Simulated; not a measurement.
Predict the output of the script below (unnamed code's Python interface).

`ch5albf_bde.py`
```python
"""Cost of removing each kind of hydrogen from CH5AlBF, fragments frozen."""

import dft as az


def energy(molecule, charge=0, unpaired=0):
    calc = molecule.calculation().basis(gaussian="def2-TZVPP").functional("pbe0")
    if charge:
        calc = calc.charge(charge)
    if unpaired:
        calc = calc.spin("collinear", total=unpaired)
    return calc.run(threads=1, backend="cpu").report["free_energy_ev"]

def without(molecule, index):
    rest = az.Crystal.molecule()
    for i, site in enumerate(molecule.cartesian_sites):
        if i != index:
            rest = rest.atom(site.symbol, site.position_ang)
    return rest


def main() -> None:
    ch5albf = (
        az.Crystal.molecule()
        .atom("C", [-0.6761, 1.005, 0.6051])
        .atom("B", [0.6039, 0.3947, 0.0299])
        .atom("Al", [0.5454, -1.5102, -0.7729])
        .atom("F", [-0.8907, -2.4283, -0.8129])
        .atom("H", [-1.4774, 1.1043, -0.2352])
        .atom("H", [-1.1222, 0.4437, 1.4203])
        .atom("H", [-0.4817, 2.0724, 0.9756])
        .atom("H", [1.6611, 1.0184, 0.0546])
        .atom("H", [1.9262, -2.1463, -1.2817])
    )

    whole = energy(ch5albf, 0)
    hydrogen = energy(az.Crystal.molecule().atom("H", (0, 0, 0)), 0, 1)
    print(f"E(molecule) = {whole:.5f} eV, E(H) = {hydrogen:.5f} eV")
    for index in [6, 7, 8]:
        radical = energy(without(ch5albf, index), 0, 1)
        print(f"H{index}: homolysis {23.060548 * (radical + hydrogen - whole):.1f} kcal/mol")


if __name__ == "__main__":
    main()
```

```console
$ python ch5albf_bde.py
E(molecule) = -11103.18897 eV, E(H) = -13.63389 eV
H6: homolysis 104.4 kcal/mol
H7: homolysis 99.9 kcal/mol
H8: homolysis 81.0 kcal/mol
```

What to keep in mind:
- Total energies depend on the basis set; only differences at equal settings carry meaning.
- The geometry is a force-field or estimated start, not a minimum of this method, and the basis set is short of its limit. All parts are taken at fixed geometry, without zero-point energy.
- It ran for 50 s on 1 thread of Intel(R) Xeon(R) Platinum 8375C CPU @ 2.90GHz (Ice Lake), on a shared host, peak memory 0.66 GiB.

(Lines on the test bed's own set-up are left out of the output.)
